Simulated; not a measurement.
CH8OSiSn, SMILES C[SiH2][SnH2][OH], vertical energies of changing the electron count

Program: an electronic-structure code, Python API.

The cells in order, each with its output:

In [1]:
```python
import dft as az
from ase import Atoms
```

In [2]:
```python
def energy(molecule, charge=0, unpaired=0):
    calc = (
        molecule.calculation()
        .basis(gaussian="def2-TZVP")
        .functional("hf")
    )
    if charge:
        calc = calc.charge(charge)
    if unpaired:
        calc = calc.spin("collinear", total=unpaired)
    report = calc.run().report
    if report["published_state_doubts"]:
        print("  doubts:", report["published_state_doubts"])
    return report["free_energy_ev"]

atoms = Atoms(["C", "Si", "Sn", "O", "H", "H", "H", "H", "H", "H", "H", "H"], positions=[
    (0.1595, 2.0106, 0.1287),
    (-0.8346, 0.4447, 0.2118),
    (0.7317, -1.4641, -0.1314),
    (-0.1587, -3.164, -0.0313),
    (-0.5872, 2.8962, 0.2443),
    (0.887, 2.0916, 0.908),
    (0.6222, 2.1425, -0.8735),
    (-1.4323, 0.3484, 1.5245),
    (-1.8538, 0.4339, -0.797),
    (1.5322, -1.3155, -1.6613),
    (1.9729, -1.4298, 1.1598),
    (-0.962, -3.0497, -0.6486),
])
molecule = az.Crystal.molecule_from_ase(atoms)
```

In [3]:
```python
# total-energy differences at one geometry
parent = energy(molecule, 0, 0)
cation = energy(molecule, 1, 1)
print(f"E(N)   = {parent:.5f} eV")
print(f"E(N-1) = {cation:.5f} eV  (1 unpaired)")
print(f"vertical ionisation energy {cation - parent:.3f} eV")
```
```text
E(N)   = -16863.47237 eV
E(N-1) = -16854.47168 eV  (1 unpaired)
vertical ionisation energy 9.001 eV
```

At this unrelaxed geometry removing an electron costs 9.00 eV.

Reading the output:
- Total energies depend on the basis set; only differences at equal settings carry meaning.
- The geometry is a force-field or estimated start, not a minimum of this method, and the basis set is short of its limit. All parts are taken at fixed geometry, without zero-point energy. At an unrelaxed start these energies can be a whole eV from those at the minimum, and a small affinity can change sign.
- def2 sets replace the cores of elements past krypton by effective core potentials.
- Hartree-Fock leaves correlation out, so bond, atomisation and ionisation energies come out well too low.
- Run time: 52 s on 1 thread of Intel(R) Xeon(R) Platinum 8488C (Sapphire Rapids) (shared host), peak memory 0.94 GiB.

(Lines on the test bed's own set-up are left out of the output.)
